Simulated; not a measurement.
# GaNi2: a trial structure relaxed, part 2 of 2

Aim: relax a trial structure of GaNi2 and see where it ends.

DFT PBE, scalar-relativistic, plane waves, PAW.

## (4) Final relaxation

The end of the coarse run is made exact in the group found at a tolerance of 0.06 Å and reduced to its primitive cell.

input.yaml

```yaml
crystal:
  lattice:
    - [4.6046051389, 0.0, 0.0]
    - [0.0, 4.6046051389, 0.0]
    - [0.0, 0.0, 4.7439727353]
  atoms:
    - { symbol: Ga, position: [0.5, 0.0, 0.0] }
    - { symbol: Ga, position: [0.0, 0.5, 0.0] }
    - { symbol: Ni, position: [0.5, 0.0, 0.5], spin: -0.61 }
    - { symbol: Ni, position: [0.0, 0.5, 0.5], spin: -0.61 }
    - { symbol: Ni, position: [0.0, 0.0, 0.5], spin: -0.61 }
    - { symbol: Ni, position: [0.0, 0.0, 0.0] }
basis:
  ecutwfc: 420
kpoints:
  mp_grid: { grid: [8, 8, 8] }
hamiltonian:
  xc: pbe
scf:
  occupations: { method: gaussian, width: 0.1 }
output:
  forces: true
  stress: true
  eigenvalues: true
  populations: true
magnetization:
  spin_polarized: true
relax:
  adjacent_minimum: "off"
  f_tol: 0.01
  max_steps: 80
  cell: { stress_tol: 0.05 }
```

The run is started by

```
$ dft run input.yaml --threads 1 --pin off --max-ram 2560MiB --backend cpu --events-out ev --progress --plain --runs-dir out
```

The program printed, shortened:

```text
Warning: RAYON_NUM_THREADS=1 ignored (pool sized by the plan → 1); use --threads N
[...]
Pseudopotentials: kind: paw
Pseudopotential: Ga, paw, valence charge 13, recommended cutoff 420 eV (normal), Ga.paw
Pseudopotential: Ni, paw, valence charge 18, recommended cutoff 420 eV (normal), Ni.paw
Functional definition: PBE
[...]
Crystal: 6 atoms, lattice volume = 100.584 Å³
Basis set: ecut = 420 eV, 1975 PW (Γ), exchange–correlation on 64×64×64 points (8 copies of the dense FFT grid, shifted against one another)
Bands: 60, of which v1, the nominal top of the filled ones, is band 49 counted from 1 (48 counted from 0)
Symmetry: 16 space group operations
Space group: P4/mmm (ITA 123), of the structure as read, at distance tolerance 4.7e-5 Å
Magnetic group: BNS 123.339 (UNI 999), of the structure as read, at distance tolerance 4.7e-5 Å
k-points: 75 of 512
[...]
Starting moments: Σ|m| = 1.83 μB on 3 of 6 sites
[...]
  F+E_penalty+E_count = -30922.28362971 eV   max|allowed force component| = 1.012e-29 eV/Å   (the final SCF, on the basis selected at the relaxed cell)
  cell:  # Å, volume = 100.5785 Å³
    - [4.607504959741403, 0.0, 0.0]
    - [-9.534411526787661e-35, 4.607504959741403, 0.0]
    - [0.0, 0.0, 4.7377648996663115]
  atoms:
    - { symbol: Ga, position: [0.5, -2.9272872445798715e-37, 0.0] }
    - { symbol: Ga, position: [-4.537295229098802e-36, 0.5, 0.0] }
    - { symbol: Ni, position: [0.5, 3.608051720063562e-37, 0.5] }
    - { symbol: Ni, position: [-4.557718163363313e-36, 0.5, 0.5] }
    - { symbol: Ni, position: [3.284688594208809e-36, -5.378039356321159e-37, 0.5] }
    - { symbol: Ni, position: [3.8156848850860886e-36, -2.5188285592896572e-37, 0.0] }
--- Löwdin populations: 6 sites ---
  site symbol       q [e]    m [muB]
     0     Ga     13.5215    -0.0109
     1     Ga     13.5215    -0.0109
     2     Ni     17.5656    -0.4937
     3     Ni     17.5656    -0.4937
     4     Ni     17.7149    -0.6901
     5     Ni     17.5127     0.0097
  spilling = 0.006104 (of n_electrons = 98.000000)
```

Run time: 4.5 min. Hardware: 1 thread of Arm Neoverse V2, shared host; peak memory 0.84 GiB.

Relaxation path:

| step | energy from step 1 (eV/cell) | largest force component (eV/Å) | pressure (GPa) | volume (Å³) |
| --- | --- | --- | --- | --- |
| 1 | 0.0000 | 0.0000 | -0.03 | 100.58 |
| 2 | -0.0001 | 0.0000 | -0.01 | 100.57 |
| 3 | -0.0002 | 0.0000 | 0.00 | 100.58 |
| 4 | -0.0002 | 0.0000 | 0.00 | 100.58 |

Step 1 is the start. Step 4 repeats the geometry before it on a plane-wave basis chosen anew for that cell, so its energy need not be comparable with the rows above.

|  | before | after | change |
| --- | --- | --- | --- |
| a (Å) | 4.605 | 4.608 | +0.1 % |
| b (Å) | 4.605 | 4.608 | +0.1 % |
| c (Å) | 4.744 | 4.738 | -0.1 % |
| volume (Å³/atom) | 16.76 | 16.76 | 0.0 % |
| shortest distance (Å) | 2.302 | 2.304 | +0.1 % |
| space group (0.01 Å) | P4/mmm | P4/mmm | same |

The run keeps the 16 symmetry operations of the start, so it could not have lowered the symmetry.

By site:

```csv
atom,moment in the atom's sphere (μB),Löwdin electrons
Ga1,0.00,13.52
Ga2,0.00,13.52
Ni3,-0.50,17.57
Ni4,-0.50,17.57
Ni5,-0.71,17.71
Ni6,0.02,17.51
```

The Löwdin counts miss 0.60 of the 98 electrons, which the atomic orbitals do not span, so they are no charges.

## (5) Variant: dr2_threshold 1.0e-11

input.yaml

```yaml
crystal:
  lattice:
    - [4.6075049597, 0.0, 0.0]
    - [0.0, 4.6075049597, 0.0]
    - [0.0, 0.0, 4.7377648997]
  atoms:
    - { symbol: Ga, position: [0.5, 0.0, 0.0] }
    - { symbol: Ga, position: [0.0, 0.5, 0.0] }
    - { symbol: Ni, position: [0.5, 0.0, 0.5], spin: -0.61 }
    - { symbol: Ni, position: [0.0, 0.5, 0.5], spin: -0.61 }
    - { symbol: Ni, position: [0.0, 0.0, 0.5], spin: -0.61 }
    - { symbol: Ni, position: [0.0, 0.0, 0.0] }
basis:
  ecutwfc: 420
kpoints:
  mp_grid: { grid: [8, 8, 8] }
hamiltonian:
  xc: pbe
scf:
  occupations: { method: gaussian, width: 0.1 }
  convergence: { dr2_threshold: 1.0e-11 }
output:
  forces: true
  eigenvalues: true
  stress: true
magnetization:
  spin_polarized: true
```

The run is started by

```
$ dft run input.yaml --threads 1 --pin off --max-ram 2560MiB --backend cpu --events-out ev --progress --plain --runs-dir out
```

The program printed:

```text
Warning: RAYON_NUM_THREADS=1 ignored (pool sized by the plan → 1); use --threads N
[... 9 set-up lines as earlier in the session ...]
Crystal: 6 atoms, lattice volume = 100.578 Å³
Basis set: ecut = 420 eV, 1959 PW (Γ), exchange–correlation on 64×64×64 points (8 copies of the dense FFT grid, shifted against one another)
Bands: 60, of which v1, the nominal top of the filled ones, is band 49 counted from 1 (48 counted from 0)
[... 2 set-up lines as earlier in the session ...]
Magnetic group: BNS 123.339 (UNI 999), of the structure as read, at distance tolerance 4.7e-5 Å
k-points: 75 of 512
[... 6 set-up lines as earlier in the session ...]
Starting moments: Σ|m| = 1.83 μB on 3 of 6 sites
[... 2 set-up lines as earlier in the session ...]
SCF iter   1: F=—  HF=-30916.459571 eV  |F-HF|=—  |Δ(HF+E_count)|=         —  Δρ=4.14e-2 (↑3.19e-2 ↓4.14e-2)  dr2=3.04e0  dr2_m=8.02e-1  M=-2.524 μB ∫|m|=2.664 μB  β_m=0.30  ethr=3.10e-3  ⟨swp⟩=5.6  Hψ=29612  notcnv=0  defer=22
Mixer restart at iter 1: flushing history
preconditioner: auto → Kerker (q_TF=auto, 2.717 Å⁻¹)  [metal: Δε(μ)=0.002 eV  Ē_g=9.569 eV  σ=0.100 eV  W_gap=0.01  n_scr=28 (ndim 8)  ℏωp=30.1 eV  f_vac=0.062  D(μ)=9.01/eV (n_scr^D=94)]
spin=Collinear: Kerker preconditioning applied to the charge; magnetization (m = ρ↑ − ρ↓) channel mixes plain (no charge-response kernel on spin).
SCF iter   2: F=—  HF=-30918.689139 eV  |F-HF|=—  |Δ(HF+E_count)|=    2.23e0  Δρ=2.90e-2 (↑2.08e-2 ↓2.90e-2)  dr2=3.12e0  dr2_m=1.96e-1  M=-2.255 μB ∫|m|=2.430 μB  β_m=0.61  ethr=3.10e-3  ⟨swp⟩=2.0  Hψ=11467  notcnv=0  defer=379
SCF iter   3: F=—  HF=-30922.019724 eV  |F-HF|=—  |Δ(HF+E_count)|=    3.33e0  Δρ=2.02e-2 (↑2.02e-2 ↓1.01e-2)  dr2=1.79e0  dr2_m=5.98e-2  M=-1.790 μB ∫|m|=2.031 μB  β_m=0.81  ethr=3.10e-3  ⟨swp⟩=3.0  Hψ=13983  notcnv=0  defer=384
SCF iter   4: F=—  HF=-30922.764810 eV  |F-HF|=—  |Δ(HF+E_count)|=   7.45e-1  Δρ=3.99e-2 (↑3.99e-2 ↓2.32e-2)  dr2=3.52e0  dr2_m=1.29e-1  M=-1.417 μB ∫|m|=1.692 μB  β_m=0.70  ethr=1.83e-3  ⟨swp⟩=3.0  Hψ=19072  notcnv=0  defer=396
SCF iter   5: F=—  HF=-30922.359502 eV  |F-HF|=—  |Δ(HF+E_count)|=   4.05e-1  Δρ=9.62e-3 (↑9.62e-3 ↓6.75e-3)  dr2=3.15e-1  dr2_m=9.09e-3  M=-1.468 μB ∫|m|=1.695 μB  β_m=0.61  ethr=1.83e-3  ⟨swp⟩=3.0  Hψ=14398  notcnv=0  defer=396
SCF iter   6: F=—  HF=-30922.233466 eV  |F-HF|=—  |Δ(HF+E_count)|=   1.26e-1  Δρ=1.54e-2 (↑1.54e-2 ↓6.27e-3)  dr2=2.34e-1  dr2_m=3.90e-2  M=-1.548 μB ∫|m|=1.759 μB  β_m=0.80  ethr=3.22e-4  ⟨swp⟩=2.2  Hψ=16547  notcnv=0  defer=413
SCF iter   7: F=—  HF=-30922.306352 eV  |F-HF|=—  |Δ(HF+E_count)|=   7.29e-2  Δρ=6.15e-3 (↑6.15e-3 ↓4.77e-3)  dr2=7.38e-2  dr2_m=7.36e-3  M=-1.566 μB ∫|m|=1.774 μB  β_m=0.66  ethr=2.38e-4  ⟨swp⟩=2.0  Hψ=15239  notcnv=0  defer=413
SCF iter   8: F=—  HF=-30922.274773 eV  |F-HF|=—  |Δ(HF+E_count)|=   3.16e-2  Δρ=3.84e-3 (↑3.84e-3 ↓1.56e-3)  dr2=1.91e-2  dr2_m=3.38e-3  M=-1.621 μB ∫|m|=1.834 μB  β_m=0.83  ethr=7.53e-5  ⟨swp⟩=2.0  Hψ=16472  notcnv=0  defer=411
SCF iter   9: F=—  HF=-30922.284087 eV  |F-HF|=—  |Δ(HF+E_count)|=   9.31e-3  Δρ=2.42e-3 (↑2.42e-3 ↓1.54e-3)  dr2=1.15e-2  dr2_m=4.59e-4  M=-1.658 μB ∫|m|=1.880 μB  β_m=0.70  ethr=1.95e-5  ⟨swp⟩=2.0  Hψ=13548  notcnv=0  defer=411
SCF iter  10: F=—  HF=-30922.283010 eV  |F-HF|=—  |Δ(HF+E_count)|=   1.08e-3  Δρ=1.77e-3 (↑1.77e-3 ↓8.24e-4)  dr2=4.34e-3  dr2_m=3.72e-4  M=-1.643 μB ∫|m|=1.867 μB  β_m=0.69  ethr=1.18e-5  ⟨swp⟩=2.0  Hψ=12744  notcnv=0  defer=413
SCF iter  11: F=—  HF=-30922.283503 eV  |F-HF|=—  |Δ(HF+E_count)|=   4.93e-4  Δρ=1.03e-3 (↑1.03e-3 ↓6.64e-4)  dr2=2.04e-3  dr2_m=7.78e-5  M=-1.640 μB ∫|m|=1.867 μB  β_m=0.80  ethr=4.42e-6  ⟨swp⟩=1.6  Hψ=9317  notcnv=0  defer=410
SCF iter  12: F=—  HF=-30922.283577 eV  |F-HF|=—  |Δ(HF+E_count)|=   7.43e-5  Δρ=3.84e-4 (↑3.84e-4 ↓1.17e-4)  dr2=1.71e-4  dr2_m=3.47e-5  M=-1.642 μB ∫|m|=1.870 μB  β_m=0.90  ethr=2.08e-6  ⟨swp⟩=2.0  Hψ=11655  notcnv=0  defer=410
SCF iter  13: F=—  HF=-30922.283629 eV  |F-HF|=—  |Δ(HF+E_count)|=   5.14e-5  Δρ=3.66e-4 (↑3.66e-4 ↓1.43e-4)  dr2=1.65e-4  dr2_m=2.86e-5  M=-1.644 μB ∫|m|=1.871 μB  β_m=0.79  ethr=1.74e-7  ⟨swp⟩=2.1  Hψ=14482  notcnv=0  defer=406
SCF iter  14: F=—  HF=-30922.283632 eV  |F-HF|=—  |Δ(HF+E_count)|=   3.53e-6  Δρ=2.54e-4 (↑2.54e-4 ↓9.53e-5)  dr2=7.99e-5  dr2_m=1.03e-5  M=-1.643 μB ∫|m|=1.870 μB  β_m=0.59  ethr=1.68e-7  ⟨swp⟩=1.0  Hψ=9128  notcnv=0  defer=406
SCF iter  15: F=—  HF=-30922.283629 eV  |F-HF|=—  |Δ(HF+E_count)|=   2.74e-6  Δρ=6.90e-5 (↑6.90e-5 ↓3.94e-5)  dr2=7.95e-6  dr2_m=6.30e-7  M=-1.643 μB ∫|m|=1.870 μB  β_m=0.75  ethr=8.15e-8  ⟨swp⟩=2.0  Hψ=11027  notcnv=0  defer=406
SCF iter  16: F=—  HF=-30922.283630 eV  |F-HF|=—  |Δ(HF+E_count)|=   1.96e-7  Δρ=2.50e-5 (↑2.50e-5 ↓1.20e-5)  dr2=7.95e-7  dr2_m=5.30e-8  M=-1.643 μB ∫|m|=1.870 μB  β_m=0.72  ethr=8.11e-9  ⟨swp⟩=2.0  Hψ=11442  notcnv=0  defer=406
SCF iter  17: F=—  HF=-30922.283630 eV  |F-HF|=—  |Δ(HF+E_count)|=   2.79e-8  Δρ=1.04e-5 (↑1.04e-5 ↓4.83e-6)  dr2=1.47e-7  dr2_m=1.64e-8  M=-1.642 μB ∫|m|=1.870 μB  β_m=0.63  ethr=8.12e-10  ⟨swp⟩=2.1  Hψ=15528  notcnv=0  defer=406
SCF iter  18: F=—  HF=-30922.283630 eV  |F-HF|=—  |Δ(HF+E_count)|=   6.53e-9  Δρ=4.00e-6 (↑4.00e-6 ↓2.12e-6)  dr2=2.68e-8  dr2_m=1.56e-9  M=-1.642 μB ∫|m|=1.870 μB  β_m=0.71  ethr=1.50e-10  ⟨swp⟩=2.0  Hψ=12557  notcnv=0  defer=406
SCF iter  19: F=—  HF=-30922.283630 eV  |F-HF|=—  |Δ(HF+E_count)|=   2.23e-9  Δρ=2.50e-6 (↑2.50e-6 ↓1.48e-6)  dr2=1.05e-8  dr2_m=6.40e-10  M=-1.642 μB ∫|m|=1.870 μB  β_m=0.81  ethr=2.73e-11  ⟨swp⟩=2.1  Hψ=13611  notcnv=0  defer=406
SCF iter  20: F=—  HF=-30922.283630 eV  |F-HF|=—  |Δ(HF+E_count)|=  5.53e-10  Δρ=1.33e-6 (↑1.33e-6 ↓8.04e-7)  dr2=3.04e-9  dr2_m=1.86e-10  M=-1.642 μB ∫|m|=1.870 μB  β_m=0.91  ethr=1.07e-11  ⟨swp⟩=2.0  Hψ=13960  notcnv=0  defer=406
SCF iter  21: F=—  HF=-30922.283630 eV  |F-HF|=—  |Δ(HF+E_count)|=  3.57e-10  Δρ=1.36e-6 (↑1.36e-6 ↓7.88e-7)  dr2=3.09e-9  dr2_m=1.67e-10  M=-1.642 μB ∫|m|=1.870 μB  β_m=0.70  ethr=3.11e-12  ⟨swp⟩=2.0  Hψ=15665  notcnv=0  defer=406
SCF iter  22: F=—  HF=-30922.283630 eV  |F-HF|=—  |Δ(HF+E_count)|=  2.51e-10  Δρ=3.81e-7 (↑3.81e-7 ↓2.44e-7)  dr2=3.08e-10  dr2_m=1.35e-11  M=-1.642 μB ∫|m|=1.870 μB  β_m=0.85  ethr=3.11e-12  ⟨swp⟩=2.0  Hψ=11155  notcnv=0  defer=406
SCF iter  23: F=—  HF=-30922.283630 eV  |F-HF|=—  |Δ(HF+E_count)|=  3.27e-11  Δρ=4.14e-7 (↑4.14e-7 ↓2.24e-7)  dr2=2.82e-10  dr2_m=2.12e-11  M=-1.642 μB ∫|m|=1.870 μB  β_m=0.80  ethr=1.00e-12  ⟨swp⟩=1.0  Hψ=9007  notcnv=0  defer=406
SCF iter  24: F=—  HF=-30922.283630 eV  |F-HF|=—  |Δ(HF+E_count)|=  1.46e-11  Δρ=1.29e-7 (↑1.29e-7 ↓6.36e-8)  dr2=3.10e-11  dr2_m=1.54e-12  M=-1.642 μB ∫|m|=1.870 μB  β_m=0.74  ethr=1.00e-12  ⟨swp⟩=1.5  Hψ=9172  notcnv=0  defer=406
SCF iter  25: F=—  HF=-30922.283630 eV  |F-HF|=—  |Δ(HF+E_count)|=    0.00e0  Δρ=3.45e-8 (↑3.45e-8 ↓2.94e-8)  dr2=3.67e-12  dr2_m=5.15e-14  M=-1.642 μB ∫|m|=1.870 μB  β_m=0.83  ethr=1.00e-12  ⟨swp⟩=1.0  Hψ=9000  notcnv=0  defer=406
SCF iter  26: F=—  HF=-30922.283630 eV  |F-HF|=—  |Δ(HF+E_count)|=  1.09e-11  Δρ=7.36e-8 (↑7.36e-8 ↓5.62e-8)  dr2=1.35e-11  dr2_m=2.91e-13  M=-1.642 μB ∫|m|=1.870 μB  β_m=0.66  ethr=1.00e-12  ⟨swp⟩=1.0  Hψ=9000  notcnv=0  defer=406
SCF iter  27: F=-30922.283630 eV  HF=-30922.283630 eV  |F-HF|=3.64e-12  |Δ(HF+E_count)|=  7.28e-12  Δρ=1.36e-8 (↑1.36e-8 ↓6.92e-9)  dr2=4.17e-13  dr2_m=1.64e-14  M=-1.642 μB ∫|m|=1.870 μB  ethr=1.00e-12  ⟨swp⟩=10.5  Hψ=43538  notcnv=0
SCF 1 converged in 27 iterations: F = -30922.283630 eV  dr2 = 4.17e-13
SCF converged after 27 iterations
Magnetization: -1.6425 μB (48.1788 up, 49.8212 down)
Absolute magnetization: 1.8734 μB (∫|ρ↑−ρ↓|, with the PAW one-centre terms)
Spin contamination: 0.0544 ħ² per cell (⟨S²⟩ above its minimum at these occupations)
Per-site moments (μB) at R_I (Å): [(0.0012003143901712055, 0.9502978979381249), (0.0012003143901710112, 0.9502978979381249), (-0.4991755332408812, 0.9502978979381249), (-0.49917553324088093, 0.9502978979381249), (-0.7111723975836747, 0.9502978979381249), (0.016737099403485577, 0.9502978979381249)]
Free energy (F): -30922.283630 eV
Harris-Foulkes:  -30922.283630 eV  (|F-HF|=3.64e-12)
Internal energy: -30922.243477 eV  (E = F + TS)
E sigma→0 (E₀):  -30922.263553 eV
Entropy (-TS):   -0.040153 eV (-6.692 meV/atom)
Fermi energy:    10.431632 eV
--- Per-component energies (eV) ---
  E_band       = -1710.758361
  E_kinetic    = 1362.730962
  E_local      = -22731.045872  (includes V_loc(G=0)·N_el)
  E_nonlocal   = 3406.900267
  E_hartree    = 9871.921140
  E_xc         = -473.184194
  E_vxc        = -547.163967  (∫ρ·V_xc dr)
  E_paw        = -10508.330578  (= ΣΔE_a)
  E_vpaw       = -2946.023941  (= ΣTr[D̂ρ^β])
  E_aug_tail   = 0.001832  (compensation charges beyond the density's cutoff)
  E_ewald      = -11851.237034
  E_smearing   = -0.040153  (= −TS)
  E_closure    = 0.000000  (closes the sum)
  Σ components = -30922.283630   (vs F -30922.283630, Δ=0.00e0)
--- Forces (eV/Å), atoms counted from 1 ---
  atom   1  Ga    -0.00000000    -0.00000000    -0.00000000
  atom   2  Ga    -0.00000000    -0.00000000     0.00000000
  atom   3  Ni     0.00000000    -0.00000000    -0.00000000
  atom   4  Ni     0.00000000    -0.00000000     0.00000000
  atom   5  Ni     0.00000000     0.00000000     0.00000000
  atom   6  Ni    -0.00000000     0.00000000     0.00000000
  max |Σ_I F_I| component: 4.32e-28 eV/Å
--- Stress (GPa, compression-positive) ---
       -0.002254       0.000000       0.000000
        0.000000      -0.002254       0.000000
        0.000000       0.000000      -0.002288
  P = ⅓ Tr σ = -0.0023 GPa (-0.023 kbar)
--- Band table (eV; the first three rows and the last of 150) ---
  k-point 0 ↑: bands = ["-92.6371", "-92.1015", "-91.8839", "-91.8821", "-53.1449", "-53.1449", "-52.8885", "-52.6675", "-52.6675", "-52.4331", "-52.4294", "-52.3457", "-52.3457", "-52.3290", "-52.0928", "-52.0928", "-4.2304", "-4.2100", "-4.1992", "-4.1438", "-4.1381", "-4.1104", "-4.1104", "-4.0413", "-4.0413", "-4.0094", "1.3955", "5.1437", "6.6822", "7.5346", "7.6284", "7.6284", "7.6408", "7.8950", "8.6167", "8.7062", "8.8662", "8.8662", "9.0880", "9.3512", "9.5162", "9.5162", "9.6115", "9.6115", "10.1308", "10.2125", "10.5144", "10.5144", "10.5487", "10.7607", "11.9338", "12.4161", "12.9473", "14.1997", "15.1739", "15.1739", "15.3443", "15.3443", "17.4643", "18.3851"]
  k-point 1 ↑: bands = ["-92.6371", "-92.1015", "-91.8839", "-91.8821", "-53.1449", "-53.1449", "-52.8861", "-52.6676", "-52.6676", "-52.4332", "-52.4294", "-52.3457", "-52.3457", "-52.3315", "-52.0928", "-52.0928", "-4.2298", "-4.2099", "-4.1950", "-4.1436", "-4.1331", "-4.1099", "-4.1099", "-4.0407", "-4.0407", "-4.0094", "1.4851", "5.2202", "6.4303", "7.5276", "7.6091", "7.6091", "7.7074", "7.9090", "8.3066", "8.6908", "8.7495", "8.7495", "9.1223", "9.2591", "9.5776", "9.5776", "9.7724", "9.7724", "10.2102", "10.2124", "10.4999", "10.4999", "10.5488", "10.7607", "11.5697", "12.9839", "13.1050", "14.1808", "14.9006", "14.9006", "15.3823", "15.3823", "17.1710", "18.9230"]
  k-point 2 ↑: bands = ["-92.6370", "-92.1016", "-91.8839", "-91.8821", "-53.1448", "-53.1448", "-52.8800", "-52.6676", "-52.6676", "-52.4336", "-52.4295", "-52.3457", "-52.3457", "-52.3375", "-52.0928", "-52.0928", "-4.2287", "-4.2097", "-4.1844", "-4.1434", "-4.1207", "-4.1086", "-4.1086", "-4.0392", "-4.0392", "-4.0094", "1.7369", "5.4334", "5.7286", "7.5011", "7.5584", "7.5584", "7.8741", "7.9451", "8.0897", "8.6197", "8.6197", "8.6510", "8.9693", "9.1427", "9.4954", "9.4954", "10.0728", "10.2123", "10.2935", "10.2935", "10.4695", "10.4695", "10.5500", "10.7609", "11.0288", "13.2676", "13.9108", "14.0992", "14.0992", "14.6526", "15.7404", "15.7404", "16.6717", "19.9795"]
  k-point 74 ↓: bands = ["-92.9675", "-92.6110", "-92.4864", "-92.4864", "-53.5234", "-53.5234", "-53.1378", "-53.1336", "-53.1151", "-53.1151", "-53.0380", "-52.8653", "-52.8653", "-52.8564", "-52.7004", "-52.6961", "-4.1653", "-4.1653", "-4.1452", "-4.1452", "-4.1219", "-4.0728", "-4.0712", "-4.0645", "-4.0645", "-4.0079", "4.6915", "4.6915", "5.7027", "6.6790", "6.6790", "7.1022", "7.7446", "7.9153", "7.9360", "8.3009", "8.3082", "8.3082", "8.3697", "8.5678", "8.9317", "8.9317", "8.9798", "8.9798", "9.0570", "9.0683", "9.3102", "9.3798", "9.3798", "9.7370", "10.3753", "10.3753", "11.2878", "12.0181", "18.7938", "19.5548", "20.6574", "20.6574", "20.7142", "20.7142"]
```

It took 2 min on 1 thread of Arm Neoverse V2, shared host; peak memory 0.83 GiB.

```csv
run,ending,energy change,pressure (GPa),gap (eV),abs. moment (μB),force (eV/Å),cycles,time
step 4,converged,0,0.0,0.00,1.87,0.00,-,4.5 min
variant,converged,0.0 meV/atom,0.0,0.00,1.87,0.00,27,2 min
```

With the changed convergence setting the energy agrees within 0.5 meV/atom.

## (6) Outcome

This closing draws on all 2 parts. Changes of volume or cell count from the first structure of part 1.

| quantity | value |
| --- | --- |
| symmetry at the end (tolerance 0.05 Å) | space group P4/mmm (No. 123) |
| conventional cell | a = 4.608 Å, b = 4.608 Å, c = 4.738 Å, α = 90.00°, β = 90.00°, γ = 90.00° |
| volume | 16.76 Å³/atom |
| energy over the elements | +0.44 eV/atom |
| gap on the mesh | none (metal) |
| total moment | -1.64 μB/cell |

What this shows: The space group P4/mmm (No. 123) is kept, and the volume per atom grows by 15.1 % from the first guess. The formation energy is positive, so the separate elements lie lower. No finished test with a distortion of lower symmetry is shown, so the end may be a saddle point. Other magnetic orders were not searched.
